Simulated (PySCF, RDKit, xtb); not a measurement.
# Solving GaSbHO−, step by step

Task: start from the formula GaSbHO− (charge -1), draw up candidate structures, narrow them down in stages, and characterise the one that lies lowest at 298.15 K.

The funnel: GFN2-xTB relaxations, single points with a density functional, relaxations at PBE0-D4/def2-SVPD, harmonic vibrations (at GFN2-xTB), and a last energy at a higher level. All values are calculated.

2 further runs of the same task are left out: 1 for a known fault of the program, 1 set aside as unsound or not needed.

## (1) Candidates

All bonding patterns within simple valence rules are listed by program: one Lewis structure each, at most two rings and one unusual centre or charged pair. O–O, O–halogen and N–halogen bonds and N–N–N chains are not drawn. That gives 9 candidates.

| label | SMILES | spin |
| --- | --- | --- |
| c009 | [Ga][O][SbH-] | triplet |
| c172 | [O-][SbH][Ga] | triplet |
| c237 | [O-][Sb-][GaH+] | singlet |
| c267 | [O-][Ga+][SbH-] | singlet |
| c595 | [OH][Sb-][Ga] | triplet |
| c606 | [Ga][O][SbH-] | singlet |
| c722 | [OH][Sb-][Ga] | singlet |
| c814 | [O-][SbH][Ga] | singlet |
| c911 | [O]1[GaH][Sb-]1 | singlet |

Candidates are built by distance geometry, with a force field where one applies, in up to four conformers (letters a to d). 4 starts with atoms placed at random are added, to find patterns that the rules miss.

## (2) Search with GFN2-xTB

All 17 starts are relaxed the same way. One of them, c172b (enumerated, embedded by distance geometry and UFF), in full:

start.xyz reads:

```xyz
4
c172b
Ga     0.195972    -2.632210     0.649591
O     -1.660085     0.108084    -0.299488
Sb    -0.941571    -1.899206    -1.344567
H     -2.456812    -2.585489    -0.840670
```

Command:

```bash
$ xtb start.xyz --gfn 2 --opt --chrg -1 --uhf 2
```

Output (excerpt; [...] marks lines left out):

```text
* xtb version 6.7.1
[...]
          :  # basis functions                  25          :
[...]
          :  # electrons                        16          :
[...]
          :  Hamiltonian                  GFN2-xTB          :
[...]
          :  net charge                         -1          :
          :  unpaired electrons                  2          :
[...]
   *** convergence criteria satisfied after 21 iterations ***
[...]
   *** GEOMETRY OPTIMIZATION CONVERGED AFTER 35 ITERATIONS ***
[...]
   *** convergence criteria satisfied after 3 iterations ***
[...]
         ::                     SUMMARY                     ::
         :::::::::::::::::::::::::::::::::::::::::::::::::::::
         :: total energy              -8.218574473671 Eh    ::
         :: gradient norm              0.000084288353 Eh/a0 ::
         :: HOMO-LUMO gap              3.230883468543 eV    ::
         ::.................................................::
         :: SCC energy                -8.222193632948 Eh    ::
         :: -> isotropic ES            0.178653821277 Eh    ::
         :: -> anisotropic ES         -0.000729052070 Eh    ::
         :: -> anisotropic XC         -0.001073351464 Eh    ::
         :: -> dispersion             -0.008607228935 Eh    ::
         :: repulsion energy           0.003619159277 Eh    ::
         :: add. restraining           0.000000000000 Eh    ::
         :: total charge              -1.000000000000 e     ::
         :::::::::::::::::::::::::::::::::::::::::::::::::::::
[...]
         9        1.0042           -0.1344117              -3.6575 (HOMO)
        10                         -0.0156789              -0.4266 (LUMO)
[...]
          | TOTAL ENERGY               -8.218574473671 Eh   |
          | GRADIENT NORM               0.000084288353 Eh/α |
          | HOMO-LUMO GAP               3.230883468543 eV   |
           -------------------------------------------------
[...]
```

## (3) The minima found

15 of the 17 relaxations converged; the search merged 8 into others by its test of bonds and energy. 7 distinct structures remain:

| label | start | SMILES after | spin | energy (kcal/mol) | note |
| --- | --- | --- | --- | --- | --- |
| c722a | drawn and random | [OH][Ga][Sb] ‡ | singlet | 0.0 | bonds changed |
| c606a | drawn and random | [Ga][O][SbH-] | singlet | 1.0 |  |
| c157 | random and drawn | [Ga][O][Sb].[H] ‡ | singlet | 1.1 | fell apart |
| c267a | drawn | [O][Ga][SbH] ‡ | singlet | 3.1 |  |
| c911a | drawn | [O][GaH][Sb] ‡ | singlet | 8.5 | bonds changed |
| c172b | drawn | [Ga][O][Sb].[H] ‡ | triplet | 9.1 | fell apart |
| c009a | drawn | [Ga][O][Sb].[H] ‡ | triplet | 14.9 | loosely bound |

‡ marks the bonded skeleton alone, with all bonds drawn single: no Lewis structure was assigned that passes a check against the bond lengths.

GFN2-xTB has no spin polarisation, so it can't rank spin states and is rough for open shells.

## (4) Second filter: single points

A choice of the minima (the low ones first, few conformers of a pattern, up to a cap) and the lowest that fell apart get a single point at r2SCAN-D4/def2-SVPD on the tight-binding geometry, and one at HF/STO-3G for comparison. Some singlets are also tried as triplets at the same geometry (label ending in t). The first, c722a:

calc.py reads:

```python
from pyscf import gto, dft

molecule = gto.M(
    atom='Ga -0.665156 -2.355438 -0.593331; O -0.868780 -0.616325 -0.434401; Sb -1.736616 -4.495638 -0.915564; H -0.881880 0.329652 -0.334229',
    verbose=3,
    spin=0,
    ecp={'Sb': 'def2-svp'},
    max_memory=3720,
    charge=-1,
    basis='def2-svpd',
)

ks = dft.RKS(molecule)
ks.xc = 'r2scan'
ks = ks.density_fit(auxbasis='def2-universal-jkfit')
ks.conv_tol = 1e-09
ks.max_cycle = 100
ks.disp = 'd4'
ks.grids.level = 3
ks.kernel()
if not ks.converged:
    ks = ks.newton().run(ks.mo_coeff, ks.mo_occ)

energy = ks.e_tot
print('Final energy', energy)
```

Command:

```bash
$ OMP_NUM_THREADS=2 python calc.py
```

Output:

```text
converged SCF energy = -2240.74971516013
Final energy -2240.7497151601315
```

Wall time 9.3 s (2 threads of Arm Neoverse V2, shared host); peak memory 0.43 GiB.

Relative energies in kcal/mol, each column from its lowest structure that stays in one piece:

| label | SMILES | spin | GFN2-xTB | HF/STO-3G | r2SCAN-D4/def2-SVPD |
| --- | --- | --- | --- | --- | --- |
| c722a | [OH][Ga][Sb] ‡ | singlet | 0.0 | 24.3 | 0.0 |
| c267a | [O][Ga][SbH] ‡ | singlet | 3.1 | 0.0 | 7.4 |
| c606a | [Ga][O][SbH-] | singlet | 1.0 | 23.8 | 15.6 |
| c722at | [OH][Ga][Sb] ‡ | triplet | – | – | 16.7 |
| c267at | [O][Ga][SbH] ‡ | triplet | – | – | 35.6 |
| c606at | [Ga][O][SbH-] | triplet | – | – | 37.3 |
| c157 | [Ga][O][Sb].[H] ‡ | singlet | 1.1 | 113.8 | 40.5 |
| c009a | [Ga][O][Sb].[H] ‡ | triplet | 14.9 | 19.6 | 42.2 |
| c911a | [O][GaH][Sb] ‡ | singlet | 8.5 | 59.6 | 44.4 |

‡ marks the bonded skeleton alone, with all bonds drawn single: no Lewis structure was assigned that passes a check against the bond lengths.

## (5) Starts that the search flagged

The search flagged some starts as rearranged, broken or without a Lewis structure after GFN2-xTB; these are relaxed at r2SCAN-D4/def2-SVPD instead (label ending in r). The first, c911ar:

input.py reads:

```python
from pyscf import gto, dft
from pyscf.geomopt.geometric_solver import kernel as optimise

mol = gto.M(
    atom='''
Ga  -1.519239  -1.426159  -0.878747
O   -0.208536  -1.456352   0.195345
Sb   0.275438  -3.403686  -0.254084
H   -2.631376  -0.803019  -1.327552
''',
    basis='def2-svpd',
    charge=-1,
    max_memory=3720,
    ecp={'Sb': 'def2-svp'},
    verbose=3,
)

mf = dft.RKS(mol)
mf.xc = 'r2scan'
mf = mf.density_fit(auxbasis='def2-universal-jkfit')
mf.max_cycle = 100
mf.grids.level = 3
mf.conv_tol = 1e-09
mf.disp = 'd4'
converged, mol_eq = optimise(mf, maxsteps=120, convergence_set='GAU')
print('converged:', converged)
print(mol_eq.tostring())

mf.reset(mol_eq)
mol = mol_eq
mf.kernel()
if not mf.converged:
    mf = mf.newton().run(mf.mo_coeff, mf.mo_occ)
etot = mf.e_tot
print('Final energy', etot)
```

Command:

```bash
$ OMP_NUM_THREADS=2 python input.py
```

Output:

```text
#|     Arguments passed to driver run_optimizer():      |#
convergence_set           GAU
maxiter                   120
----------------------------------------------------------
Custom engine selected.
Bonds will be generated from interatomic distances less than 1.20 times sum of covalent radii
12 internal coordinates being used (instead of 12 Cartesians)
Internal coordinate system (atoms numbered from 1):
Distance 1-2
Distance 1-3
Distance 1-4
Distance 2-3
Angle 2-1-4
Angle 3-1-4
Angle 1-2-3
Angle 1-3-2
Out-of-Plane 1-2-3-4
Dihedral 4-1-2-3
Dihedral 4-1-3-2
Translation-X 1-4
Translation-Y 1-4
Translation-Z 1-4
Rotation-A 1-4
Rotation-B 1-4
Rotation-C 1-4
> ===== Optimization Info: ====
> Job type: Energy minimization
> Maximum number of optimization cycles: 120
> Initial / maximum trust radius (Angstrom): 0.100 / 0.300
> Convergence Criteria:
> Will converge when all 5 criteria are reached:
>  |Delta-E| < 1.00e-06
>  RMS-Grad  < 3.00e-04
>  Max-Grad  < 4.50e-04
>  RMS-Disp  < 1.20e-03
>  Max-Disp  < 1.80e-03
> === End Optimization Info ===

Geometry optimization cycle 1
Cartesian coordinates (Angstrom)
 Atom        New coordinates             dX        dY        dZ
  Ga  -1.519239  -1.426159  -0.878747    0.000000  0.000000  0.000000
   O  -0.208536  -1.456352   0.195345    0.000000  0.000000  0.000000
  Sb   0.275438  -3.403686  -0.254084    0.000000  0.000000  0.000000
   H  -2.631376  -0.803019  -1.327552    0.000000  0.000000  0.000000

WARN: Mole.unit (angstrom) is changed to Bohr

converged SCF energy = -2240.66311527706
--------------- DFRKS_Scanner gradients ---------------
         x                y                z
0 Ga    -0.0516422985     0.0878784393     0.0054096363
1 O    -0.0303573870    -0.0634670911    -0.0538574578
2 Sb     0.0138518088     0.0248112610     0.0239979344
3 H     0.0682495607    -0.0492532207     0.0244758547
----------------------------------------------
cycle 1: E = -2240.66311528  dE = -2240.66  norm(grad) = 0.165334
Step    0 : Gradient = 8.267e-02/1.021e-01 (rms/max) Energy = -2240.6631152771
Hessian Eigenvalues: 2.46314e-02 5.00000e-02 5.00000e-02 ... 1.45946e-01 2.55192e-01 3.51736e-01

Geometry optimization cycle 2
Cartesian coordinates (Angstrom)
 Atom        New coordinates             dX        dY        dZ
  Ga  -1.467391  -1.514805  -0.874468    0.051848 -0.088646  0.004279
   O  -0.157527  -1.357102   0.277661    0.051009  0.099250  0.082316
  Sb   0.233506  -3.438538  -0.303931   -0.041932 -0.034852 -0.049847
   H  -2.695028  -0.777951  -1.364997   -0.063652  0.025068 -0.037445
converged SCF energy = -2240.70390060367
--------------- DFRKS_Scanner gradients ---------------
         x                y                z
0 Ga    -0.0113971659     0.0462594144     0.0099346203
1 O    -0.0151794279    -0.0269178084    -0.0245533201
2 Sb     0.0163647629    -0.0050425624     0.0127323622
3 H     0.0102597263    -0.0143748879     0.0020452078
----------------------------------------------
cycle 2: E = -2240.7039006  dE = -0.0407853  norm(grad) = 0.0685405
Step    1 : Displace = 1.016e-01/1.389e-01 (rms/max) Trust = 1.000e-01 (=) Grad = 3.427e-02/4.867e-02 (rms/max) E (change) = -2240.7039006037 (-4.079e-02) Quality = 1.178
Hessian Eigenvalues: 2.45783e-02 4.99986e-02 5.00000e-02 ... 1.36826e-01 2.74692e-01 3.35666e-01

Geometry optimization cycle 3
Cartesian coordinates (Angstrom)
 Atom        New coordinates             dX        dY        dZ
  Ga  -1.425474  -1.657808  -0.873208    0.041917 -0.143003  0.001259
   O  -0.143546  -1.250223   0.328746    0.013980  0.106878  0.051085
  Sb   0.133244  -3.396128  -0.376964   -0.100261  0.042410 -0.073033
   H  -2.653460  -0.779205  -1.355023    0.041567 -0.001254  0.009974
converged SCF energy = -2240.71645249562
--------------- DFRKS_Scanner gradients ---------------
         x                y                z
0 Ga     0.0199068089    -0.0063166656     0.0107722574
1 O    -0.0055792165    -0.0029464105    -0.0058334505
2 Sb    -0.0105080349     0.0101609382    -0.0031501086
3 H    -0.0034590762    -0.0008765304    -0.0016040783
----------------------------------------------
cycle 3: E = -2240.7164525  dE = -0.0125519  norm(grad) = 0.0294101
Step    2 : Displace = 1.177e-01/1.511e-01 (rms/max) Trust = 1.414e-01 (+) Grad = 1.471e-02/2.350e-02 (rms/max) E (change) = -2240.7164524956 (-1.255e-02) Quality = 0.945
Hessian Eigenvalues: 2.42878e-02 4.99824e-02 5.00000e-02 ... 1.39035e-01 2.72077e-01 3.28793e-01

Geometry optimization cycle 4
Cartesian coordinates (Angstrom)
 Atom        New coordinates             dX        dY        dZ
  Ga  -1.459787  -1.661435  -0.886570   -0.034313 -0.003627 -0.013362
   O  -0.158114  -1.258478   0.315713   -0.014568 -0.008254 -0.013033
  Sb   0.171749  -3.418570  -0.359882    0.038505 -0.022443  0.017082
   H  -2.655911  -0.745503  -1.352564   -0.002451  0.033701  0.002459
converged SCF energy = -2240.7176386245
--------------- DFRKS_Scanner gradients ---------------
         x                y                z
0 Ga     0.0021314963     0.0050851964     0.0024181193
1 O    -0.0016762526    -0.0004349172    -0.0016599852
2 Sb     0.0013512655    -0.0032239177     0.0002101844
3 H    -0.0013876548    -0.0014028043    -0.0007951495
----------------------------------------------
cycle 4: E = -2240.71763862  dE = -0.00118613  norm(grad) = 0.00766771
Step    3 : Displace = 3.598e-02/5.183e-02 (rms/max) Trust = 2.000e-01 (+) Grad = 3.834e-03/6.021e-03 (rms/max) E (change) = -2240.7176386245 (-1.186e-03) Quality = 0.941
Hessian Eigenvalues: 2.31274e-02 4.97687e-02 4.99988e-02 ... 1.42000e-01 2.73169e-01 3.15204e-01

Geometry optimization cycle 5
Cartesian coordinates (Angstrom)
 Atom        New coordinates             dX        dY        dZ
  Ga  -1.476685  -1.687443  -0.896134   -0.016898 -0.026008 -0.009564
   O  -0.174003  -1.255343   0.308418   -0.015888  0.003134 -0.007295
  Sb   0.173489  -3.415925  -0.359336    0.001739  0.002645  0.000546
   H  -2.645672  -0.726284  -1.345449    0.010239  0.019220  0.007116
converged SCF energy = -2240.71789771737
--------------- DFRKS_Scanner gradients ---------------
         x                y                z
0 Ga     0.0011765947     0.0015893042     0.0007756172
1 O    -0.0006537466     0.0019940496     0.0002081559
2 Sb     0.0008811954    -0.0032931990    -0.0004517840
3 H    -0.0010298840    -0.0002292248    -0.0003839643
----------------------------------------------
cycle 5: E = -2240.71789772  dE = -0.000259093  norm(grad) = 0.00469523
Step    4 : Displace = 2.095e-02/2.995e-02 (rms/max) Trust = 2.828e-01 (+) Grad = 2.348e-03/3.439e-03 (rms/max) E (change) = -2240.7178977174 (-2.591e-04) Quality = 1.356
Hessian Eigenvalues: 1.79034e-02 4.74018e-02 4.99984e-02 ... 1.43493e-01 2.72272e-01 3.11978e-01

Geometry optimization cycle 6
Cartesian coordinates (Angstrom)
 Atom        New coordinates             dX        dY        dZ
  Ga  -1.496999  -1.710523  -0.909210   -0.020314 -0.023080 -0.013076
   O  -0.193512  -1.262574   0.297590   -0.019510 -0.007231 -0.010827
  Sb   0.170824  -3.409723  -0.357626   -0.002665  0.006202  0.001710
   H  -2.636895  -0.706867  -1.336972    0.008777  0.019417  0.008476
converged SCF energy = -2240.71801259184
--------------- DFRKS_Scanner gradients ---------------
         x                y                z
0 Ga     0.0008535536    -0.0006501114     0.0000541979
1 O    -0.0004682450     0.0023216940     0.0004970046
2 Sb     0.0002673474    -0.0019942322    -0.0005655718
3 H    -0.0003040103     0.0003967573     0.0001426495
----------------------------------------------
cycle 6: E = -2240.71801259  dE = -0.000114874  norm(grad) = 0.00341309
Step    5 : Displace = 2.143e-02/2.806e-02 (rms/max) Trust = 3.000e-01 (+) Grad = 1.707e-03/2.420e-03 (rms/max) E (change) = -2240.7180125918 (-1.149e-04) Quality = 1.083
Hessian Eigenvalues: 1.67048e-02 4.30800e-02 4.99989e-02 ... 1.45360e-01 2.71619e-01 3.10987e-01

Geometry optimization cycle 7
Cartesian coordinates (Angstrom)
 Atom        New coordinates             dX        dY        dZ
  Ga  -1.508247  -1.715515  -0.915666   -0.011248 -0.004991 -0.006456
   O  -0.202127  -1.272636   0.292818   -0.008615 -0.010061 -0.004772
  Sb   0.163987  -3.406099  -0.357608   -0.006836  0.003625  0.000018
   H  -2.638430  -0.700473  -1.336397   -0.001535  0.006394  0.000575
converged SCF energy = -2240.71804786617
--------------- DFRKS_Scanner gradients ---------------
         x                y                z
0 Ga     0.0006920252    -0.0005849674     0.0000690452
1 O    -0.0003632725     0.0010530874     0.0000134533
2 Sb    -0.0000049004    -0.0006221221    -0.0002210379
3 H     0.0000372863     0.0002227383     0.0002631508
----------------------------------------------
cycle 7: E = -2240.71804787  dE = -3.52743e-05  norm(grad) = 0.00161962
Step    6 : Displace = 7.453e-03/8.404e-03 (rms/max) Trust = 3.000e-01 (=) Grad = 8.098e-04/1.114e-03 (rms/max) E (change) = -2240.7180478662 (-3.527e-05) Quality = 1.085
Hessian Eigenvalues: 1.68296e-02 3.32585e-02 4.99936e-02 ... 1.24580e-01 2.74010e-01 3.09640e-01

Geometry optimization cycle 8
Cartesian coordinates (Angstrom)
 Atom        New coordinates             dX        dY        dZ
  Ga  -1.518146  -1.714832  -0.919875   -0.009899  0.000683 -0.004208
   O  -0.208776  -1.282178   0.290811   -0.006648 -0.009542 -0.002007
  Sb   0.153532  -3.405671  -0.359639   -0.010455  0.000428 -0.002031
   H  -2.645413  -0.698107  -1.340159   -0.006983  0.002366 -0.003762
converged SCF energy = -2240.71805581799
--------------- DFRKS_Scanner gradients ---------------
         x                y                z
0 Ga     0.0002916893     0.0000078287     0.0000328056
1 O    -0.0000230422    -0.0001943005    -0.0002794168
2 Sb    -0.0000218644     0.0003095932     0.0001699706
3 H     0.0001321509    -0.0000651331     0.0002025078
----------------------------------------------
cycle 8: E = -2240.71805582  dE = -7.95182e-06  norm(grad) = 0.000624907
Step    7 : Displace = 3.952e-03/5.920e-03 (rms/max) Trust = 3.000e-01 (=) Grad = 3.125e-04/3.539e-04 (rms/max) E (change) = -2240.7180558180 (-7.952e-06) Quality = 0.536
Hessian Eigenvalues: 1.55928e-02 2.50341e-02 4.99819e-02 ... 1.29871e-01 2.73483e-01 3.04323e-01

Geometry optimization cycle 9
Cartesian coordinates (Angstrom)
 Atom        New coordinates             dX        dY        dZ
  Ga  -1.524467  -1.714442  -0.922405   -0.006321  0.000389 -0.002530
   O  -0.214532  -1.285733   0.290258   -0.005757 -0.003556 -0.000553
  Sb   0.145446  -3.407586  -0.362121   -0.008086 -0.001915 -0.002481
   H  -2.650910  -0.697133  -1.343319   -0.005498  0.000973 -0.003160
converged SCF energy = -2240.71805564676
--------------- DFRKS_Scanner gradients ---------------
         x                y                z
0 Ga     0.0000468013     0.0001404268    -0.0001019176
1 O     0.0001943607    -0.0003455822    -0.0001793505
2 Sb     0.0000386723     0.0003713779     0.0002469985
3 H     0.0001045616    -0.0001123902     0.0001625230
----------------------------------------------
cycle 9: E = -2240.71805565  dE = 1.71236e-07  norm(grad) = 0.000687074
Step    8 : Displace = 9.556e-04/1.410e-03 (rms/max) Trust = 3.000e-01 (=) Grad = 3.435e-04/4.477e-04 (rms/max) E (change) = -2240.7180556468 (+1.712e-07) Quality = -0.056
Hessian Eigenvalues: 3.32031e-03 1.88664e-02 4.99201e-02 ... 1.58355e-01 2.74928e-01 3.65853e-01

Geometry optimization cycle 10
Cartesian coordinates (Angstrom)
 Atom        New coordinates             dX        dY        dZ
  Ga  -1.526005  -1.714307  -0.922941   -0.001539  0.000136 -0.000537
   O  -0.216263  -1.285999   0.290343   -0.001731 -0.000266  0.000085
  Sb   0.143036  -3.408614  -0.363084   -0.002411 -0.001028 -0.000963
   H  -2.652605  -0.697054  -1.344366   -0.001695  0.000079 -0.001047
converged SCF energy = -2240.71805670032
--------------- DFRKS_Scanner gradients ---------------
         x                y                z
0 Ga     0.0000018686     0.0001029443    -0.0001569511
1 O     0.0002519167    -0.0002217460    -0.0000791278
2 Sb     0.0000665501     0.0002563209     0.0002193890
3 H     0.0000644156    -0.0000841115     0.0001459153
----------------------------------------------
cycle 10: E = -2240.7180567  dE = -1.05356e-06  norm(grad) = 0.000552182
Step    9 : Displace = 4.875e-04/5.904e-04 (rms/max) Trust = 4.778e-04 (-) Grad = 2.761e-04/3.448e-04 (rms/max) E (change) = -2240.7180567003 (-1.054e-06) Quality = 0.476
Hessian Eigenvalues: 2.16375e-03 2.00849e-02 4.77251e-02 ... 1.26586e-01 2.76713e-01 4.01397e-01

Geometry optimization cycle 11
Cartesian coordinates (Angstrom)
 Atom        New coordinates             dX        dY        dZ
  Ga  -1.527765  -1.714281  -0.923577   -0.001760  0.000025 -0.000636
   O  -0.218487  -1.286258   0.290297   -0.002223 -0.000259 -0.000046
  Sb   0.140226  -3.409732  -0.364202   -0.002809 -0.001118 -0.001118
   H  -2.654395  -0.696917  -1.345452   -0.001790  0.000137 -0.001086
converged SCF energy = -2240.71805764767
--------------- DFRKS_Scanner gradients ---------------
         x                y                z
0 Ga     0.0000261399     0.0000376131    -0.0001689575
1 O     0.0002618881    -0.0000939645    -0.0000144899
2 Sb     0.0000689687     0.0001587503     0.0001794927
3 H     0.0000283197    -0.0000489394     0.0001349039
----------------------------------------------
cycle 11: E = -2240.71805765  dE = -9.47354e-07  norm(grad) = 0.000437997
Step   10 : Displace = 4.684e-04/5.853e-04 (rms/max) Trust = 4.778e-04 (=) Grad = 2.190e-04/2.786e-04 (rms/max) E (change) = -2240.7180576477 (-9.474e-07) Quality = 0.380
Hessian Eigenvalues: 2.16375e-03 2.00849e-02 4.77251e-02 ... 1.26586e-01 2.76713e-01 4.01397e-01
Converged! =D

converged: True
Ga         -1.52776503       -1.71428118       -0.92357672
O          -0.21848653       -1.28625847        0.29029658
Sb          0.14022645       -3.40973163       -0.36420154
H          -2.65439479       -0.69691736       -1.34545186
converged SCF energy = -2240.71805764757
Final energy -2240.7180576475703
```

Run time: 94 s. Hardware: 2 threads of Arm Neoverse V2, shared host; peak memory 0.95 GiB.

Energies at r2SCAN-D4/def2-SVPD after that relaxation, from the lowest structure of the screen (which was not relaxed at this level):

| label | SMILES | spin | energy (kcal/mol) |
| --- | --- | --- | --- |
| c911ar | [O]1[GaH][Sb-]1 | singlet | 19.9 |

(Part 1 of 3 ends here.)
